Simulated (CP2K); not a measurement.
# CH7AlOSi (SMILES [CH3][AlH][O][SiH3]): PBE/DZVP-MOLOPT-SR-GTH (core potential)

Aim: the vertical singlet–triplet gap of CH7AlOSi at PBE/DZVP-MOLOPT-SR-GTH (core potential), from 2 runs. 

The results are computed with CP2K 2026.2.

### Step 1. The molecule

CH7AlOSi has 11 atoms, charge 0, and is taken as a singlet. As SMILES, `[CH3][AlH][O][SiH3]`. The shape is that of a PBE0-D4/def2-TZVP optimisation. This is one conformer, not always the lowest.

Bond lengths: C1–Al2 1.942 Å, Al2–O3 1.688 Å, O3–Si4 1.621 Å, C1–H5 1.093 Å, C1–H6 1.096 Å, C1–H7 1.094 Å, Al2–H8 1.582 Å, Si4–H9 1.488 Å, Si4–H10 1.489 Å, Si4–H11 1.488 Å. Some angles: C1–Al2–O3 119.8°, Al2–O3–Si4 169.7°, C1–Al2–H8 124.0°, O3–Al2–H8 116.2°, Al2–C1–H5 112.4°, Al2–C1–H6 110.3°, Al2–C1–H7 111.7°, O3–Si4–H9 110.1°, O3–Si4–H10 110.8°, O3–Si4–H11 110.2°.

### Step 2. A single-point energy at PBE/DZVP-MOLOPT-SR-GTH (core potential)

The input, molecule.xyz:

```xyz
11

C     -1.516100     1.536800    -0.427400
Al    -1.148200    -0.171900     0.419400
O      0.407500    -0.823300     0.350400
Si     1.960700    -1.220800     0.113400
H     -0.796600     1.774200    -1.214900
H     -1.467000     2.345400     0.310900
H     -2.521600     1.566500    -0.857000
H     -2.226500    -1.018100     1.209700
H      2.731500    -1.046600     1.374000
H      2.573500    -0.359900    -0.936300
H      2.068100    -2.639400    -0.321500
```

The input, calc.inp:

```
&GLOBAL
  PROJECT_NAME calc
  RUN_TYPE ENERGY
  PRINT_LEVEL MEDIUM
&END

&FORCE_EVAL
  METHOD QUICKSTEP
  &DFT
    BASIS_SET_FILE_NAME BASIS_MOLOPT
    POTENTIAL_FILE_NAME GTH_POTENTIALS
    ! Quickstep
    &QS
      METHOD GPW
      EPS_DEFAULT 1.0E-10
    &END
    ! plane-wave cutoff in Ry
    &MGRID
      CUTOFF 400
      REL_CUTOFF 50
      NGRIDS 4
    &END
    ! no periodic images
    &POISSON
      PERIODIC NONE
      POISSON_SOLVER MULTIPOLE
    &END
    &SCF
      SCF_GUESS ATOMIC
      EPS_SCF 1.0E-06
      MAX_SCF 80
      ADDED_MOS 3
      &DIAGONALIZATION
        ALGORITHM STANDARD
      &END
      &MIXING
        METHOD BROYDEN_MIXING
        ALPHA 0.3
        NBUFFER 8
      &END
    &END
    ! exchange and correlation
    &XC
      &XC_FUNCTIONAL PBE
      &END
    &END
    ! extra output
    &PRINT
      &MOMENTS
        PERIODIC F
        REFERENCE COM
        MAX_MOMENT 1
      &END
      &MO ON
        ENERGIES T
        OCCUPATION_NUMBERS T
        NDIGITS 6
        &EACH
          QS_SCF 0
        &END
        ADD_LAST NUMERIC
      &END
      &HIRSHFELD OFF
      &END
    &END
  &END
  ! structure
  &SUBSYS
    ! box in angstrom
    &CELL
      ABC 12.3 12 9.6
      PERIODIC NONE
    &END
    &TOPOLOGY
      COORD_FILE_NAME molecule.xyz
      COORD_FILE_FORMAT XYZ
      &CENTER_COORDINATES
      &END
    &END
    &KIND C
      BASIS_SET DZVP-MOLOPT-SR-GTH-q4
      POTENTIAL GTH-PBE-q4
    &END
    &KIND Al
      BASIS_SET DZVP-MOLOPT-SR-GTH-q3
      POTENTIAL GTH-PBE-q3
    &END
    &KIND O
      BASIS_SET DZVP-MOLOPT-SR-GTH-q6
      POTENTIAL GTH-PBE-q6
    &END
    &KIND Si
      BASIS_SET DZVP-MOLOPT-SR-GTH-q4
      POTENTIAL GTH-PBE-q4
    &END
    &KIND H
      BASIS_SET DZVP-MOLOPT-SR-GTH-q1
      POTENTIAL GTH-PBE-q1
    &END
  &END
&END
```

Started as:

```console
$ OMP_NUM_THREADS=1 cp2k.psmp calc.inp > calc.out
```

Output:

```text
CP2K| version string:                                       CP2K version 2026.2
[...]
 GLOBAL| Method name                                                        CP2K
[...]
 GLOBAL| Run type                                                         ENERGY
[...]
 DFT| Spin restricted Kohn-Sham (RKS) calculation                            RKS
 DFT| Multiplicity                                                             1
[...]
 DFT| Charge                                                                   0
[...]
 FUNCTIONAL| PBE:
 QS| Method:                                                                 GPW
[...]
 QS| Density cutoff [a.u.]:                                                200.0
[...]
 QS| Relative density cutoff [a.u.]:                                        25.0
[...]
                             - Atoms:                                         11
[...]
                             - Spherical basis functions:                     87
[...]
 Number of electrons:                                                         24
[...]
     1 NoMix/Diag. 0.30E+00    1.8     1.20710062       -30.7674195847 -3.08E+01
[...]
    20 Broy./Diag. 0.30E+00    2.3     0.00000055       -31.8870652595  2.96E-06
  *** SCF run converged in    20 steps ***
[...]
  Overlap energy of the core charge distribution:               0.00000087693184
  Self energy of the core charge distribution:                -80.63442098146841
  Core Hamiltonian energy:                                     23.12305076851685
  Hartree energy:                                              35.41114442876744
  Exchange-correlation energy:                                 -9.78684035221288
  Total energy:                                               -31.88706525946515
[...]
                     Mulliken Population Analysis
 #  Atom  Element  Kind  Atomic population                           Net charge
       1     C        1          4.429932                             -0.429932
       2     Al       2          2.523847                              0.476153
       3     O        3          6.507552                             -0.507552
       4     Si       4          3.971417                              0.028583
       5     H        5          0.928347                              0.071653
       6     H        5          0.930884                              0.069116
       7     H        5          0.930593                              0.069407
       8     H        5          0.932004                              0.067996
       9     H        5          0.948147                              0.051853
      10     H        5          0.949433                              0.050567
      11     H        5          0.947845                              0.052155
 # Total charge                             24.000000                  0.000000
[...]
  Dipole moment [Debye]
    X= -0.7081532E+00 Y=  0.7834156E+00 Z= -0.2551997E+00  Total=      1.0864381
 ENERGY| Total FORCE_EVAL ( QS ) energy [hartree]            -31.887065259465153
[...]
```

Wall time 46 s (1 thread of Arm Neoverse V1, shared host); peak memory 1.9 GiB.

### Step 3. The triplet at the same level

The input, job.inp:

```
&GLOBAL
   PROJECT job
   RUN_TYPE ENERGY
   PRINT_LEVEL MEDIUM
&END GLOBAL
&FORCE_EVAL
   METHOD QUICKSTEP
   &DFT
      BASIS_SET_FILE_NAME BASIS_MOLOPT
      POTENTIAL_FILE_NAME GTH_POTENTIALS
      MULTIPLICITY 3
      LSD T
      &QS
         METHOD GPW
         EPS_DEFAULT 1.0E-10
      &END QS
      ! plane-wave cutoff in Ry
      &MGRID
         CUTOFF 400
         REL_CUTOFF 50
         NGRIDS 4
      &END MGRID
      ! no periodic images
      &POISSON
         PERIODIC NONE
         POISSON_SOLVER MULTIPOLE
      &END POISSON
      &SCF
         SCF_GUESS ATOMIC
         EPS_SCF 1.0E-05
         MAX_SCF 40
         &OT
            MINIMIZER DIIS
            PRECONDITIONER FULL_ALL
         &END OT
         &OUTER_SCF
            EPS_SCF 1.0E-05
            MAX_SCF 2
         &END OUTER_SCF
      &END SCF
      &XC
         &XC_FUNCTIONAL PBE
         &END XC_FUNCTIONAL
      &END XC
      &PRINT
         &MOMENTS
            PERIODIC F
            REFERENCE COM
            MAX_MOMENT 1
         &END MOMENTS
         &MO_CUBES
            NLUMO 2
            NHOMO -1
            WRITE_CUBE F
         &END MO_CUBES
         &HIRSHFELD OFF
         &END HIRSHFELD
      &END PRINT
   &END DFT
   ! atoms, cell and kinds
   &SUBSYS
      ! box in angstrom
      &CELL
         ABC 12.3 12 9.6
         PERIODIC NONE
      &END CELL
      &COORD
         C     -1.516100     1.536800    -0.427400
         Al    -1.148200    -0.171900     0.419400
         O      0.407500    -0.823300     0.350400
         Si     1.960700    -1.220800     0.113400
         H     -0.796600     1.774200    -1.214900
         H     -1.467000     2.345400     0.310900
         H     -2.521600     1.566500    -0.857000
         H     -2.226500    -1.018100     1.209700
         H      2.731500    -1.046600     1.374000
         H      2.573500    -0.359900    -0.936300
         H      2.068100    -2.639400    -0.321500
      &END COORD
      &TOPOLOGY
         &CENTER_COORDINATES
         &END CENTER_COORDINATES
      &END TOPOLOGY
      &KIND C
         BASIS_SET DZVP-MOLOPT-SR-GTH-q4
         POTENTIAL GTH-PBE-q4
      &END KIND
      &KIND Al
         BASIS_SET DZVP-MOLOPT-SR-GTH-q3
         POTENTIAL GTH-PBE-q3
      &END KIND
      &KIND O
         BASIS_SET DZVP-MOLOPT-SR-GTH-q6
         POTENTIAL GTH-PBE-q6
      &END KIND
      &KIND Si
         BASIS_SET DZVP-MOLOPT-SR-GTH-q4
         POTENTIAL GTH-PBE-q4
      &END KIND
      &KIND H
         BASIS_SET DZVP-MOLOPT-SR-GTH-q1
         POTENTIAL GTH-PBE-q1
      &END KIND
   &END SUBSYS
&END FORCE_EVAL
```

Started as:

```console
$ OMP_NUM_THREADS=1 cp2k.psmp -i job.inp > job.out 2>&1
```

Output:

```text
CP2K| version string:                                       CP2K version 2026.2
[...]
 GLOBAL| Method name                                                        CP2K
[...]
 GLOBAL| Run type                                                         ENERGY
[...]
 DFT| Spin unrestricted (spin-polarized) Kohn-Sham calculation               UKS
 DFT| Multiplicity                                                             3
[...]
 DFT| Charge                                                                   0
[...]
 FUNCTIONAL| PBE:
 QS| Method:                                                                 GPW
[...]
 QS| Density cutoff [a.u.]:                                                200.0
[...]
 QS| Relative density cutoff [a.u.]:                                        25.0
[...]
                             - Atoms:                                         11
[...]
                             - Spherical basis functions:                     87
[...]
 Number of electrons:                                                         13
[...]
     1 OT DIIS     0.15E+00    3.0     0.08924198       -29.0512458656 -2.91E+01
[...]
     3 OT DIIS     0.15E+00    3.3     0.00000632       -31.7047515489 -1.33E-07
  *** SCF run converged in     3 steps ***
[...]
  Overlap energy of the core charge distribution:               0.00000087693184
  Self energy of the core charge distribution:                -80.63442098146841
  Core Hamiltonian energy:                                     23.10153176624400
  Hartree energy:                                              35.52594714531710
  Exchange-correlation energy:                                 -9.69781035589234
  Total energy:                                               -31.70475154886782
[...]
                     Mulliken Population Analysis
 #  Atom  Element  Kind  Atomic population (alpha,beta) Net charge  Spin moment
       1     C        1         2.322633     1.994801    -0.317433     0.327832
       2     Al       2         2.002642     0.902122     0.095236     1.100521
       3     O        3         3.309431     3.107975    -0.417405     0.201456
       4     Si       4         1.963167     1.953400     0.083433     0.009767
       5     H        5         0.459863     0.452290     0.087847     0.007573
       6     H        5         0.468199     0.443959     0.087842     0.024240
       7     H        5         0.460159     0.452403     0.087438     0.007756
       8     H        5         0.572204     0.307760     0.120036     0.264445
       9     H        5         0.473550     0.471219     0.055231     0.002331
      10     H        5         0.488884     0.451409     0.059708     0.037475
      11     H        5         0.479268     0.462664     0.058068     0.016604
 # Total charge and spin       13.000000    11.000000    -0.000000     2.000000
[...]
  Dipole moment [Debye]
    X=  0.3707206E+00 Y=  0.1390201E+01 Z= -0.8588599E+00  Total=      1.6756293
[...]
 HOMO - LUMO gap [eV] :    0.666855
 ENERGY| Total FORCE_EVAL ( QS ) energy [hartree]            -31.704751548867815
[...]
```

Wall time 2.5 min (1 thread of Arm Neoverse V1, shared host); peak memory 1.3 GiB.

### Step 4. Summary of results

Level: PBE/DZVP-MOLOPT-SR-GTH (core potential).

| quantity | value |
| --- | --- |
| singlet: total energy | -31.88707 Eh |
| singlet: dipole moment | 1.09 D |
| singlet: HOMO energy | -6.52 eV |
| singlet: LUMO energy | -1.29 eV |
| singlet: HOMO–LUMO gap | 5.24 eV |
| triplet: total energy | -31.70475 Eh |
| triplet: dipole moment | 1.68 D |
| triplet: HOMO energy (highest over α and β) | -1.84 eV |
| triplet: ⟨S²⟩ | 2.003 |
| vertical energy of the triplet above the singlet | 4.961 eV |

At this shape the triplet lies 4.96 eV (479 kJ/mol) above the singlet.
